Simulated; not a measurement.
**Cu3Ge: energies, forces and stress near the listed structure**

Method: DFT PBE, scalar-relativistic, plane waves, PAW.

### 1 Starting point

The structure is hexagonal, space group P-6m2 (No. 187). The conventional cell has a = 2.728 Å, b = 2.728 Å, c = 8.269 Å, α = 90.00°, β = 90.00°, γ = 120.00°. Around Cu (site symmetry -6m2) lie 12 Cu at 2.55 to 2.73 Å. Around Cu (site symmetry 3m) lie 9 Cu at 2.55 to 2.73 Å and 3 Ge at 2.65 Å. Ge (site symmetry -6m2) is surrounded by 6 Cu at 2.65 Å and 6 Ge at 2.73 Å.

As a file:

```cif
data_structure
_symmetry_space_group_name_H-M 'P-6m2'
_symmetry_Int_Tables_number 187
_cell_length_a 2.7284
_cell_length_b 2.7284
_cell_length_c 8.2695
_cell_angle_alpha 90.000
_cell_angle_beta 90.000
_cell_angle_gamma 120.000
_cell_volume 53.31
loop_
_atom_site_label
_atom_site_type_symbol
_atom_site_symmetry_multiplicity
_atom_site_Wyckoff_symbol
_atom_site_fract_x
_atom_site_fract_y
_atom_site_fract_z
_atom_site_occupancy
Cu1 Cu 1 b 0.00000 0.00000 0.50000 1
Cu2 Cu 2 i 0.66667 0.33333 0.74231 1
Ge1 Ge 1 a 0.00000 0.00000 0.00000 1
```

The structure comes from the Materials Project (structure only).

### 2 One element swapped: Cu → Co, probe on a coarse mesh

Against the listed cell: Co takes all sites of Cu, and lengths are scaled by 0.979 as a first guess of the size; strain xx, yy, zz, yz, xz, xy = +3.4, +3.4, +3.4, +0.0, +0.0, +0.0 %.

File input.yaml:

```yaml
crystal:
  lattice:
    - [2.7612366498, 0.0, 0.0]
    - [-1.3806183249, 2.3913010845, 0.0]
    - [0.0, 0.0, 8.3690896006]
  atoms:
    - { symbol: Co, position: [0.0, 0.0, 0.5], spin: 3.0 }
    - { symbol: Co, position: [0.6666666667, 0.3333333333, 0.742308], spin: 3.0 }
    - { symbol: Co, position: [0.6666666667, 0.3333333333, 0.257692], spin: 3.0 }
    - { symbol: Ge, position: [0.0, 0.0, 0.0] }
basis:
  ecutwfc: 420
kpoints:
  mp_grid: { grid: [9, 9, 2] }
hamiltonian:
  xc: pbe
scf:
  occupations: { method: gaussian, width: 0.1 }
  lower_state_search: "off"
output:
  forces: true
  stress: true
  eigenvalues: true
  populations: true
magnetization:
  spin_polarized: true
```

Q: Estimate wall time and peak memory on 1 thread of an x86-64 CPU, shared host.

About 12 s, with a peak of 0.48 GiB.
